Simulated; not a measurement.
# UB3LYP/def2-SVPD run of ZnNH2 (SMILES [NH2][Zn])

Aim: the vertical doublet–quartet gap of ZnNH2 at UB3LYP/def2-SVPD, from 2 runs. 

The calculation is run with an electronic-structure code.

39 further runs of the same task are left out: 39 set aside as unsound or not needed. Runs told in other sessions of the task aren't counted.

### 1 The system as given

The species is ZnNH2 (4 atoms), meant as a doublet with charge 0. SMILES: `[NH2][Zn]`. The shape is that of a PBE0-D4/def2-TZVP optimisation.

Bond lengths: N1–Zn2 1.893 Å, N1–H3 1.017 Å, N1–H4 1.017 Å. Angles: Zn2–N1–H3 111.1°, Zn2–N1–H4 111.1°, H3–N1–H4 106.0°.

### 2 The energy at UB3LYP/def2-SVPD

in.yaml

```yaml
crystal:
  periodic: [false, false, false]
  atoms:
    - {symbol: "N", position_ang: [-0.287500, 0.194300, 0.090800]}
    - {symbol: Zn, position_ang: [1.472700, -0.164600, 0.686900]}
    - {symbol: H, position_ang: [-0.844000, -0.656000, 0.057600]}
    - {symbol: H, position_ang: [-0.285700, 0.565800, -0.855600]}
basis:
  gaussian:
    orbitals: def2-SVPD
magnetization:
  spin_polarized: true
  initial_magnetization: 1
hamiltonian:
  xc: {name: B3LYP}
accuracy: high
output: {orbitals: {seedname: orbitals}}
```

On the command line:

```sh
$ dft run in.yaml --threads 1 --pin off --max-ram 2610MiB --events-out events.jsonl --progress --plain --runs-dir runs
```

Log:

```text
Warning: RAYON_NUM_THREADS=1 ignored (pool sized by the plan → 1); use --threads N
Functional definition: B3LYP
  name "B3LYP"
  parameter a0 = 0.2
  parameter ax = 0.72
  parameter ac = 0.81
  exchange = (1 - a0 - ax)*slater_x + ax*b88_x + a0*exact_x
  correlation = (1 - ac)*vwn_rpa_c + ac*lyp_c
1331 factors; integrals over basis functions are off by at most 4.1e-9 eV
mean field evaluation 1: about -49925.8559 eV, gradient 4.7e1 eV
mean field evaluation 2: about -49871.7799 eV, gradient 9.7e1 eV
mean field evaluation 4: about -49934.7615 eV, gradient 8.2e0 eV
mean field evaluation 8: about -49935.0118 eV, gradient 6.9e-1 eV
mean field evaluation 16: about -49935.0147 eV, gradient 7.1e-4 eV
mean field -49935.01472355 eV, -1835.0779439217 hartree, gradient 3.1e-8 eV, S^2 0.754019; 0 other end points of the search recorded, 0 dependent functions left out
reference -49935.01475438 eV, -1835.0779450547 hartree; 20, 19 occupied and 50, 51 virtual orbitals, 1331 factors
Total energy: -49935.01475438 eV, -1835.0779450547 hartree
```

It took 7.8 s on 1 thread of Arm Neoverse V2, shared host; peak memory 0.26 GiB.

### 3 The quartet, same level

molecule.yaml

```yaml
basis:
  gaussian:
    orbitals: def2-SVPD
crystal:
  periodic: [false, false, false]
  atoms:
    - symbol: "N"
      position_ang: [-0.287500, 0.194300, 0.090800]
    - symbol: Zn
      position_ang: [1.472700, -0.164600, 0.686900]
    - symbol: H
      position_ang: [-0.844000, -0.656000, 0.057600]
    - symbol: H
      position_ang: [-0.285700, 0.565800, -0.855600]
magnetization:
  spin_polarized: true
  initial_magnetization: 3
hamiltonian:
  xc: {name: B3LYP}
accuracy: high
output: {orbitals: {seedname: orbitals}}
```

On the command line:

```sh
$ dft run molecule.yaml --threads 1 --pin off --max-ram 2610MiB --events-out events.jsonl --progress --plain --runs-dir runs
```

Log (excerpt; [...] marks lines left out):

```text
Warning: RAYON_NUM_THREADS=1 ignored (pool sized by the plan → 1); use --threads N
[... 7 set-up lines as earlier in the session ...]
1331 factors; integrals over basis functions are off by at most 4.1e-9 eV
mean field evaluation 1: about -49922.1380 eV, gradient 4.3e1 eV
mean field evaluation 2: about -49899.4233 eV, gradient 7.9e1 eV
mean field evaluation 4: about -49929.6509 eV, gradient 6.6e0 eV
mean field evaluation 8: about -49929.9877 eV, gradient 8.7e-2 eV
mean field evaluation 16: about -49929.9879 eV, gradient 6.1e-4 eV
mean field evaluation 32: about -49929.9879 eV, gradient 7.5e-6 eV
mean field evaluation 64: about -49929.8841 eV, gradient 1.0e-3 eV
mean field -49929.98787403 eV, -1834.8932106094 hartree, gradient 4.3e-8 eV, S^2 3.753899; 6 other end points of the search recorded, 0 dependent functions left out
reference -49929.98790186 eV, -1834.8932116320 hartree; 21, 18 occupied and 49, 52 virtual orbitals, 1331 factors
Total energy: -49929.98790186 eV, -1834.8932116320 hartree
```

Wall time 27 s (1 thread of Arm Neoverse V2, shared host); peak memory 0.28 GiB.

### 4 What came out

Level: UB3LYP/def2-SVPD.

| quantity | value |
| --- | --- |
| doublet: total energy | -1835.07795 Eh |
| doublet: HOMO energy (highest over α and β) | -5.41 eV |
| doublet: LUMO energy (lowest over α and β) | -3.03 eV |
| doublet: ⟨S²⟩ | 0.754 |
| quartet: total energy | -1834.89321 Eh |
| quartet: HOMO energy (highest over α and β) | -2.31 eV |
| quartet: ⟨S²⟩ | 3.754 |
| vertical energy of the quartet above the doublet | 5.027 eV |

What this shows: At this shape the quartet lies 5.03 eV (116 kcal/mol) above the doublet.
